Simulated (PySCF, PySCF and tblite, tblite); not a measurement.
# C5H11ClSi: a path driven as ring inversion, and NMR exchange, part 2 of 4

PySCF and tblite. Atoms count from 0. Earlier steps stand in the parts before.

## 12. Shieldings, start: B3LYP/pcSseg-1 in chloroform

Job settings and geometry (Å):

```
{"job": {"kind": "nmr", "xc": "B3LYP", "basis": "pcSseg-1", "solvent": "chloroform", "pop": false}, "charge": 0, "multiplicity": 1}
Cl     1.874340     0.483021    -1.850912
C      1.595622     0.233449    -0.092468
C      1.006016    -1.147522     0.139513
C     -0.388128    -1.322561    -0.460522
C     -1.455529    -0.460087     0.209181
C     -1.274710     1.028711    -0.089358
Si     0.426154     1.627823     0.497173
H      2.587755     0.289503     0.357534
H      0.960510    -1.307931     1.220699
H      1.670666    -1.907198    -0.282217
H     -0.672240    -2.373596    -0.366279
H     -0.348285    -1.085066    -1.525638
H     -2.438656    -0.782593    -0.145097
H     -1.427044    -0.624510     1.289422
H     -2.075726     1.595421     0.386030
H     -1.375906     1.186735    -1.164529
H      0.833454     2.897751    -0.098822
H      0.492948     1.674968     1.964633
```

Log:

```text
coarse grid: 15504 points
cycle   1  E = -946.7441557050  dE =  5.807e-01  |g| = 4.556e-01  |ddm| = 3.757e+00
cycle   2  E = -946.7188613367  dE =  2.529e-02  |g| = 5.562e-01  |ddm| = 9.296e-01
cycle   3  E = -946.7993765198  dE = -8.052e-02  |g| = 5.695e-02  |ddm| = 5.456e-01
cycle   4  E = -946.8000958610  dE = -7.193e-04  |g| = 1.989e-02  |ddm| = 8.254e-02
cycle   5  E = -946.8001716311  dE = -7.577e-05  |g| = 6.971e-03  |ddm| = 2.633e-02
cycle   6  E = -946.8001821813  dE = -1.055e-05  |g| = 2.250e-03  |ddm| = 7.400e-03
cycle   7  E = -946.8001834235  dE = -1.242e-06  |g| = 3.773e-04  |ddm| = 2.164e-03
final grid: 138808 points
cycle   8  E = -946.8483551598  dE = -4.291e-05  |g| = 6.303e-03  |ddm| = 3.129e-02
cycle   9  E = -946.8483453897  dE =  9.770e-06  |g| = 8.789e-03  |ddm| = 1.307e-02
cycle  10  E = -946.8483653075  dE = -1.992e-05  |g| = 6.398e-04  |ddm| = 8.140e-03
cycle  11  E = -946.8483653863  dE = -7.879e-08  |g| = 2.472e-04  |ddm| = 7.755e-04
cycle  12  E = -946.8483654009  dE = -1.453e-08  |g| = 5.153e-05  |ddm| = 2.396e-04
cycle  13  E = -946.8483654015  dE = -6.200e-10  |g| = 9.600e-06  |ddm| = 5.543e-05
converged SCF energy = -946.8483654015

GIAO shielding tensors (ppm)
atom      isotropic    diamagn.    paramagn.     s11        s22        s33       span
  0 Cl     839.134    1147.890    -308.757    621.467    827.797   1068.137    446.670
  1 C      130.372     250.601    -120.229     96.550    122.919    171.646     75.096
  2 C      142.022     246.283    -104.260    135.589    139.144    151.334     15.745
  3 C      154.798     246.727     -91.929    145.536    152.483    166.375     20.839
  4 C      151.805     246.293     -94.488    144.138    149.904    161.374     17.236
  5 C      172.864     249.831     -76.967    154.342    174.673    189.577     35.234
  6 Si     375.467     878.900    -503.432    355.852    367.681    402.869     47.017
  7 H       27.863      29.849      -1.987     22.446     27.010     34.131     11.685
  8 H       29.911      30.876      -0.964     26.530     27.554     35.649      9.120
  9 H       29.547      29.726      -0.179     24.530     28.213     35.899     11.368
 10 H       30.276      29.759       0.518     24.762     28.561     37.507     12.745
 11 H       29.862      30.931      -1.069     26.237     30.485     32.863      6.626
 12 H       29.650      29.407       0.243     24.112     28.168     36.670     12.559
 13 H       30.454      31.051      -0.598     26.908     28.686     35.766      8.859
 14 H       30.873      29.036       1.837     25.905     28.037     38.677     12.772
 15 H       30.648      30.346       0.302     27.668     28.622     35.654      7.985
 16 H       27.867      28.888      -1.021     24.078     26.131     33.393      9.315
 17 H       27.594      29.324      -1.730     24.592     24.943     33.247      8.655
```

Wall time 26 s (1 thread of Arm Neoverse V1, shared host); peak memory 1 GiB.

Key values: HOMO -7.41 eV, LUMO 0.45 eV; dipole 2.45 D.

## 13. Shieldings, saddle of leg 3: B3LYP/pcSseg-1 in chloroform

Job settings and geometry (Å):

```
{"job": {"kind": "nmr", "xc": "B3LYP", "basis": "pcSseg-1", "solvent": "chloroform", "pop": false}, "charge": 0, "multiplicity": 1}
Cl     2.936401     0.453099    -1.145531
C      1.649968     0.004089     0.024057
C      0.808373    -1.122054    -0.553236
C     -0.448773    -1.322728     0.294350
C     -1.572037    -0.366175    -0.102678
C     -1.213833     1.129345    -0.017756
Si     0.583469     1.536731     0.469283
H      2.190879    -0.359061     0.900121
H      1.394833    -2.043747    -0.588765
H      0.519846    -0.876477    -1.577289
H     -0.198323    -1.186791     1.349435
H     -0.810965    -2.345720     0.169972
H     -1.869138    -0.606517    -1.126109
H     -2.434879    -0.570599     0.534731
H     -1.878622     1.622498     0.691136
H     -1.420982     1.597559    -0.980730
H      1.064224     2.708918    -0.260163
H      0.699559     1.747629     1.919173
```

Log:

```text
coarse grid: 15504 points
cycle   1  E = -946.7372992561  dE =  5.620e-01  |g| = 4.497e-01  |ddm| = 3.765e+00
cycle   2  E = -946.7156521442  dE =  2.165e-02  |g| = 5.389e-01  |ddm| = 9.013e-01
cycle   3  E = -946.7909249337  dE = -7.527e-02  |g| = 5.697e-02  |ddm| = 5.270e-01
cycle   4  E = -946.7916682319  dE = -7.433e-04  |g| = 2.019e-02  |ddm| = 8.607e-02
cycle   5  E = -946.7917503009  dE = -8.207e-05  |g| = 4.948e-03  |ddm| = 2.583e-02
cycle   6  E = -946.7917546002  dE = -4.299e-06  |g| = 2.317e-03  |ddm| = 5.818e-03
final grid: 138808 points
cycle   7  E = -946.8395399985  dE = -3.885e-05  |g| = 5.996e-03  |ddm| = 2.630e-02
cycle   8  E = -946.8395334620  dE =  6.536e-06  |g| = 7.807e-03  |ddm| = 1.168e-02
cycle   9  E = -946.8395490703  dE = -1.561e-05  |g| = 3.920e-04  |ddm| = 6.955e-03
cycle  10  E = -946.8395491029  dE = -3.263e-08  |g| = 1.105e-04  |ddm| = 5.181e-04
cycle  11  E = -946.8395491051  dE = -2.201e-09  |g| = 5.022e-05  |ddm| = 1.314e-04
cycle  12  E = -946.8395491057  dE = -6.169e-10  |g| = 8.603e-06  |ddm| = 4.972e-05
converged SCF energy = -946.8395491057

GIAO shielding tensors (ppm)
atom      isotropic    diamagn.    paramagn.     s11        s22        s33       span
  0 Cl     787.459    1146.276    -358.817    595.197    715.901   1051.278    456.081
  1 C      133.459     249.611    -116.152     98.364    126.626    175.386     77.021
  2 C      140.832     246.926    -106.094    119.728    140.947    161.822     42.094
  3 C      151.304     248.416     -97.111    145.625    153.537    154.752      9.127
  4 C      156.787     243.904     -87.117    151.873    152.532    165.955     14.083
  5 C      179.108     249.988     -70.880    160.659    174.931    201.733     41.074
  6 Si     368.076     878.633    -510.557    325.643    369.545    409.041     83.398
  7 H       28.103      30.200      -2.097     23.303     28.216     32.790      9.488
  8 H       29.242      30.175      -0.933     24.418     28.869     34.438     10.021
  9 H       30.438      31.395      -0.957     27.166     30.795     33.352      6.186
 10 H       30.903      31.988      -1.085     27.541     29.631     35.539      7.998
 11 H       30.088      30.029       0.060     24.565     28.477     37.222     12.657
 12 H       30.195      30.275      -0.081     25.370     29.033     36.181     10.811
 13 H       29.868      29.477       0.391     24.235     28.637     36.731     12.496
 14 H       30.701      29.429       1.271     25.359     28.668     38.075     12.716
 15 H       30.474      30.029       0.444     25.830     28.441     37.150     11.320
 16 H       27.804      28.788      -0.984     24.100     26.913     32.400      8.300
 17 H       27.445      29.155      -1.710     24.188     25.340     32.809      8.620
```

It took 25 s on 1 thread of Arm Neoverse V1, shared host; peak memory 0.97 GiB.

Key values: HOMO -7.38 eV, LUMO 0.27 eV; dipole 3.11 D.

## 14. Shieldings, end: B3LYP/pcSseg-1 in chloroform

Job settings and geometry (Å):

```
{"job": {"kind": "nmr", "xc": "B3LYP", "basis": "pcSseg-1", "solvent": "chloroform", "pop": false}, "charge": 0, "multiplicity": 1}
Cl     3.193280     0.228450    -0.482926
C      1.556543     0.004540     0.223038
C      0.850169    -1.139131    -0.486016
C     -0.552879    -1.361762     0.080266
C     -1.528418    -0.234354    -0.252724
C     -1.194699     1.069524     0.472851
Si     0.574476     1.637295     0.071012
H      1.737366    -0.268505     1.264861
H      1.433912    -2.057773    -0.378244
H      0.780165    -0.917085    -1.553384
H     -0.490067    -1.476555     1.165343
H     -0.943645    -2.296464    -0.328718
H     -1.522036    -0.064046    -1.331719
H     -2.538216    -0.552526     0.021609
H     -1.304147     0.912886     1.547683
H     -1.922405     1.832569     0.196944
H      0.681311     2.118492    -1.307987
H      1.086191     2.618354     1.028011
```

Log:

```text
coarse grid: 15504 points
cycle   1  E = -946.7463135446  dE =  5.687e-01  |g| = 4.513e-01  |ddm| = 3.764e+00
cycle   2  E = -946.7234956430  dE =  2.282e-02  |g| = 5.439e-01  |ddm| = 9.051e-01
cycle   3  E = -946.8002137446  dE = -7.672e-02  |g| = 5.915e-02  |ddm| = 5.297e-01
cycle   4  E = -946.8010005040  dE = -7.868e-04  |g| = 2.276e-02  |ddm| = 9.060e-02
cycle   5  E = -946.8011030844  dE = -1.026e-04  |g| = 6.180e-03  |ddm| = 2.791e-02
cycle   6  E = -946.8011104098  dE = -7.325e-06  |g| = 2.652e-03  |ddm| = 6.852e-03
final grid: 138808 points
cycle   7  E = -946.8494684378  dE = -4.142e-05  |g| = 6.675e-03  |ddm| = 2.869e-02
cycle   8  E = -946.8494602619  dE =  8.176e-06  |g| = 8.709e-03  |ddm| = 1.307e-02
cycle   9  E = -946.8494797017  dE = -1.944e-05  |g| = 4.467e-04  |ddm| = 7.701e-03
cycle  10  E = -946.8494797437  dE = -4.198e-08  |g| = 1.201e-04  |ddm| = 5.596e-04
cycle  11  E = -946.8494797463  dE = -2.568e-09  |g| = 5.517e-05  |ddm| = 1.276e-04
cycle  12  E = -946.8494797470  dE = -7.424e-10  |g| = 7.312e-06  |ddm| = 5.068e-05
converged SCF energy = -946.8494797470

GIAO shielding tensors (ppm)
atom      isotropic    diamagn.    paramagn.     s11        s22        s33       span
  0 Cl     814.447    1146.110    -331.663    623.359    736.433   1083.549    460.190
  1 C      130.808     249.352    -118.544     95.768    124.279    172.377     76.609
  2 C      137.932     247.124    -109.192    121.741    131.745    160.310     38.569
  3 C      148.197     247.339     -99.142    143.400    145.149    156.043     12.642
  4 C      152.050     246.843     -94.793    143.101    151.768    161.282     18.181
  5 C      167.599     250.844     -83.245    153.176    166.975    182.646     29.469
  6 Si     371.661     879.177    -507.516    337.043    369.741    408.197     71.154
  7 H       28.336      30.678      -2.343     23.126     29.364     32.517      9.392
  8 H       29.312      30.037      -0.725     24.138     29.382     34.417     10.279
  9 H       30.171      31.188      -1.017     26.994     30.011     33.506      6.512
 10 H       30.639      31.883      -1.243     27.189     29.243     35.487      8.298
 11 H       29.839      29.920      -0.081     24.274     28.483     36.759     12.485
 12 H       30.479      31.273      -0.794     27.391     28.513     35.533      8.142
 13 H       29.703      29.670       0.033     24.211     28.179     36.720     12.509
 14 H       31.015      31.064      -0.049     27.405     28.714     36.926      9.522
 15 H       30.772      29.320       1.452     25.917     28.086     38.313     12.396
 16 H       27.966      29.186      -1.219     24.796     26.768     32.335      7.539
 17 H       27.678      28.840      -1.162     24.309     25.653     33.073      8.764
```

It took 25 s on 1 thread of Arm Neoverse V1, shared host; peak memory 0.93 GiB.

In short: HOMO -7.36 eV, LUMO 0.44 eV; dipole 3.30 D.

## 15. Single-point energy, saddle of leg 1: B3LYP/pcSseg-1 in chloroform

Job settings and geometry (Å):

```
{"job": {"kind": "sp", "xc": "B3LYP", "basis": "pcSseg-1", "solvent": "chloroform", "pop": false}, "charge": 0, "multiplicity": 1}
Cl     3.017917     0.483077    -0.751618
C      1.572173     0.156310     0.272883
C      0.983934    -1.216627    -0.061077
C     -0.425051    -1.173371    -0.650589
C     -1.427731    -0.531477     0.307855
C     -1.383010     0.996156     0.242438
Si     0.393563     1.655150     0.046475
H      1.977544     0.141426     1.285343
H      0.953532    -1.817825     0.851940
H      1.642815    -1.733300    -0.761914
H     -0.730175    -2.199983    -0.867115
H     -0.418452    -0.622697    -1.593669
H     -2.437212    -0.874286     0.067625
H     -1.205653    -0.864240     1.324324
H     -1.866762     1.413609     1.125108
H     -1.973802     1.330319    -0.611559
H      0.592883     2.208005    -1.295043
H      0.733487     2.649756     1.068591
```

Log:

```text
coarse grid: 15504 points
cycle   1  E = -946.7343912957  dE =  5.646e-01  |g| = 4.542e-01  |ddm| = 3.759e+00
cycle   2  E = -946.7119025324  dE =  2.249e-02  |g| = 5.458e-01  |ddm| = 9.080e-01
cycle   3  E = -946.7891443576  dE = -7.724e-02  |g| = 5.605e-02  |ddm| = 5.280e-01
cycle   4  E = -946.7898587997  dE = -7.144e-04  |g| = 2.058e-02  |ddm| = 8.346e-02
cycle   5  E = -946.7899451094  dE = -8.631e-05  |g| = 5.167e-03  |ddm| = 2.560e-02
cycle   6  E = -946.7899499207  dE = -4.811e-06  |g| = 2.334e-03  |ddm| = 5.849e-03
final grid: 138808 points
cycle   7  E = -946.8380219148  dE = -3.902e-05  |g| = 6.313e-03  |ddm| = 2.716e-02
cycle   8  E = -946.8380148513  dE =  7.063e-06  |g| = 8.167e-03  |ddm| = 1.212e-02
cycle   9  E = -946.8380319156  dE = -1.706e-05  |g| = 4.235e-04  |ddm| = 7.201e-03
cycle  10  E = -946.8380319531  dE = -3.748e-08  |g| = 1.138e-04  |ddm| = 5.387e-04
cycle  11  E = -946.8380319554  dE = -2.335e-09  |g| = 5.244e-05  |ddm| = 1.300e-04
cycle  12  E = -946.8380319561  dE = -6.771e-10  |g| = 6.551e-06  |ddm| = 4.924e-05
converged SCF energy = -946.8380319561
```

Wall time 12 s (1 thread of Arm Neoverse V1, shared host); peak memory 0.72 GiB.

In short: HOMO -7.35 eV, LUMO 0.13 eV; dipole 3.20 D.

**Single-point energy, minimum 1: B3LYP/pcSseg-1 in chloroform**

Job settings and geometry (Å):

```
{"job": {"kind": "sp", "xc": "B3LYP", "basis": "pcSseg-1", "solvent": "chloroform", "pop": false}, "charge": 0, "multiplicity": 1}
Cl     3.186639     0.449722     0.057303
C      1.453331     0.131425     0.401137
C      1.017755    -1.159284    -0.288393
C     -0.480570    -1.192231    -0.623240
C     -1.355678    -0.507799     0.426363
C     -1.355219     1.012685     0.241786
Si     0.408985     1.652448    -0.097483
H      1.415962     0.002060     1.484685
H      1.269917    -2.010957     0.348796
H      1.579769    -1.274390    -1.217050
H     -0.780917    -2.236141    -0.735050
H     -0.651941    -0.698911    -1.582671
H     -2.379508    -0.881562     0.345788
H     -0.993713    -0.764407     1.423433
H     -1.787977     1.486989     1.122611
H     -2.009137     1.268940    -0.592367
H      0.638980     1.956884    -1.511443
H      0.780772     2.787338     0.748085
```

Log:

```text
coarse grid: 15504 points
cycle   1  E = -946.7374279964  dE =  5.676e-01  |g| = 4.496e-01  |ddm| = 3.776e+00
cycle   2  E = -946.7152164636  dE =  2.221e-02  |g| = 5.404e-01  |ddm| = 8.985e-01
cycle   3  E = -946.7909204270  dE = -7.570e-02  |g| = 5.980e-02  |ddm| = 5.275e-01
cycle   4  E = -946.7917202338  dE = -7.998e-04  |g| = 2.323e-02  |ddm| = 9.106e-02
cycle   5  E = -946.7918277892  dE = -1.076e-04  |g| = 6.430e-03  |ddm| = 2.816e-02
cycle   6  E = -946.7918358978  dE = -8.109e-06  |g| = 2.667e-03  |ddm| = 7.034e-03
final grid: 138808 points
cycle   7  E = -946.8399504468  dE = -4.276e-05  |g| = 6.277e-03  |ddm| = 3.030e-02
cycle   8  E = -946.8399432069  dE =  7.240e-06  |g| = 8.182e-03  |ddm| = 1.235e-02
cycle   9  E = -946.8399604196  dE = -1.721e-05  |g| = 4.486e-04  |ddm| = 7.328e-03
cycle  10  E = -946.8399604624  dE = -4.278e-08  |g| = 1.091e-04  |ddm| = 5.799e-04
cycle  11  E = -946.8399604643  dE = -1.846e-09  |g| = 5.734e-05  |ddm| = 1.208e-04
cycle  12  E = -946.8399604651  dE = -7.860e-10  |g| = 8.628e-06  |ddm| = 5.133e-05
converged SCF energy = -946.8399604651
```

Wall time 12 s (1 thread of Arm Neoverse V1, shared host); peak memory 0.73 GiB.

In short: HOMO -7.32 eV, LUMO 0.33 eV; dipole 3.28 D.

## 16. Single-point energy, saddle of leg 2: B3LYP/pcSseg-1 in chloroform

Job settings and geometry (Å):

```
{"job": {"kind": "sp", "xc": "B3LYP", "basis": "pcSseg-1", "solvent": "chloroform", "pop": false}, "charge": 0, "multiplicity": 1}
Cl     3.191752     0.372731     0.173830
C      1.436596     0.085715     0.420730
C      0.999040    -1.069365    -0.468389
C     -0.525399    -1.325250    -0.460111
C     -1.344892    -0.441865     0.480311
C     -1.321847     1.030429     0.066412
Si     0.466928     1.685818     0.031484
H      1.352677    -0.194717     1.471840
H      1.525228    -1.976041    -0.159065
H      1.320837    -0.848987    -1.488147
H     -0.705788    -2.367660    -0.189886
H     -0.914664    -1.185636    -1.470836
H     -2.377038    -0.803712     0.468743
H     -0.978635    -0.545679     1.502919
H     -1.939433     1.606634     0.755324
H     -1.787233     1.127909    -0.915194
H      0.859487     2.171872    -1.292037
H      0.742384     2.677803     1.072072
```

Log:

```text
coarse grid: 15504 points
cycle   1  E = -946.7385666596  dE =  5.614e-01  |g| = 4.489e-01  |ddm| = 3.790e+00
cycle   2  E = -946.7165013390  dE =  2.207e-02  |g| = 5.390e-01  |ddm| = 8.965e-01
cycle   3  E = -946.7918041029  dE = -7.530e-02  |g| = 6.032e-02  |ddm| = 5.236e-01
cycle   4  E = -946.7926189952  dE = -8.149e-04  |g| = 2.327e-02  |ddm| = 9.102e-02
cycle   5  E = -946.7927263257  dE = -1.073e-04  |g| = 6.505e-03  |ddm| = 2.843e-02
cycle   6  E = -946.7927346378  dE = -8.312e-06  |g| = 2.681e-03  |ddm| = 7.162e-03
final grid: 138808 points
cycle   7  E = -946.8403000252  dE = -4.379e-05  |g| = 6.409e-03  |ddm| = 3.177e-02
cycle   8  E = -946.8402925414  dE =  7.484e-06  |g| = 8.337e-03  |ddm| = 1.230e-02
cycle   9  E = -946.8403103445  dE = -1.780e-05  |g| = 4.502e-04  |ddm| = 7.344e-03
cycle  10  E = -946.8403103879  dE = -4.339e-08  |g| = 1.177e-04  |ddm| = 5.760e-04
cycle  11  E = -946.8403103902  dE = -2.329e-09  |g| = 5.785e-05  |ddm| = 1.310e-04
cycle  12  E = -946.8403103910  dE = -7.917e-10  |g| = 9.663e-06  |ddm| = 5.209e-05
converged SCF energy = -946.8403103910
```

Run time: 12 s. Hardware: 1 thread of Arm Neoverse V1, shared host; peak memory 0.7 GiB.

In short: HOMO -7.35 eV, LUMO 0.29 eV; dipole 3.28 D.

**Single-point energy, minimum 2: B3LYP/pcSseg-1 in chloroform**

Job settings and geometry (Å):

```
{"job": {"kind": "sp", "xc": "B3LYP", "basis": "pcSseg-1", "solvent": "chloroform", "pop": false}, "charge": 0, "multiplicity": 1}
Cl     3.201690     0.321185    -0.047208
C      1.473048     0.039866     0.349241
C      0.884482    -0.959455    -0.633639
C     -0.513342    -1.432483    -0.209902
C     -1.393729    -0.366829     0.454380
C     -1.237302     1.021317    -0.167759
Si     0.502551     1.687984     0.228104
H      1.484678    -0.386352     1.353571
H      1.537099    -1.831633    -0.724924
H      0.835853    -0.490733    -1.619274
H     -0.413517    -2.269005     0.485630
H     -1.018915    -1.813260    -1.100175
H     -2.434868    -0.692960     0.385090
H     -1.149929    -0.303580     1.517449
H     -2.010501     1.680863     0.225157
H     -1.405443     0.956089    -1.243280
H      1.043208     2.502392    -0.858870
H      0.558806     2.380974     1.517371
```

Log:

```text
coarse grid: 15504 points
cycle   1  E = -946.7390842442  dE =  5.657e-01  |g| = 4.508e-01  |ddm| = 3.792e+00
cycle   2  E = -946.7158459451  dE =  2.324e-02  |g| = 5.451e-01  |ddm| = 9.075e-01
cycle   3  E = -946.7927620944  dE = -7.692e-02  |g| = 6.047e-02  |ddm| = 5.336e-01
cycle   4  E = -946.7935743177  dE = -8.122e-04  |g| = 2.341e-02  |ddm| = 9.292e-02
cycle   5  E = -946.7936821394  dE = -1.078e-04  |g| = 6.754e-03  |ddm| = 2.902e-02
cycle   6  E = -946.7936912888  dE = -9.149e-06  |g| = 2.690e-03  |ddm| = 7.417e-03
final grid: 138808 points
cycle   7  E = -946.8422034903  dE = -3.994e-05  |g| = 6.387e-03  |ddm| = 2.929e-02
cycle   8  E = -946.8421960129  dE =  7.477e-06  |g| = 8.329e-03  |ddm| = 1.246e-02
cycle   9  E = -946.8422137301  dE = -1.772e-05  |g| = 4.516e-04  |ddm| = 7.451e-03
cycle  10  E = -946.8422137752  dE = -4.505e-08  |g| = 1.071e-04  |ddm| = 5.861e-04
cycle  11  E = -946.8422137771  dE = -1.918e-09  |g| = 5.173e-05  |ddm| = 1.177e-04
cycle  12  E = -946.8422137777  dE = -6.303e-10  |g| = 9.451e-06  |ddm| = 4.665e-05
converged SCF energy = -946.8422137777
```

It took 12 s on 1 thread of Arm Neoverse V1, shared host; peak memory 0.69 GiB.

This run: HOMO -7.38 eV, LUMO 0.33 eV; dipole 3.20 D.

(Continued in part 3 of 4.)
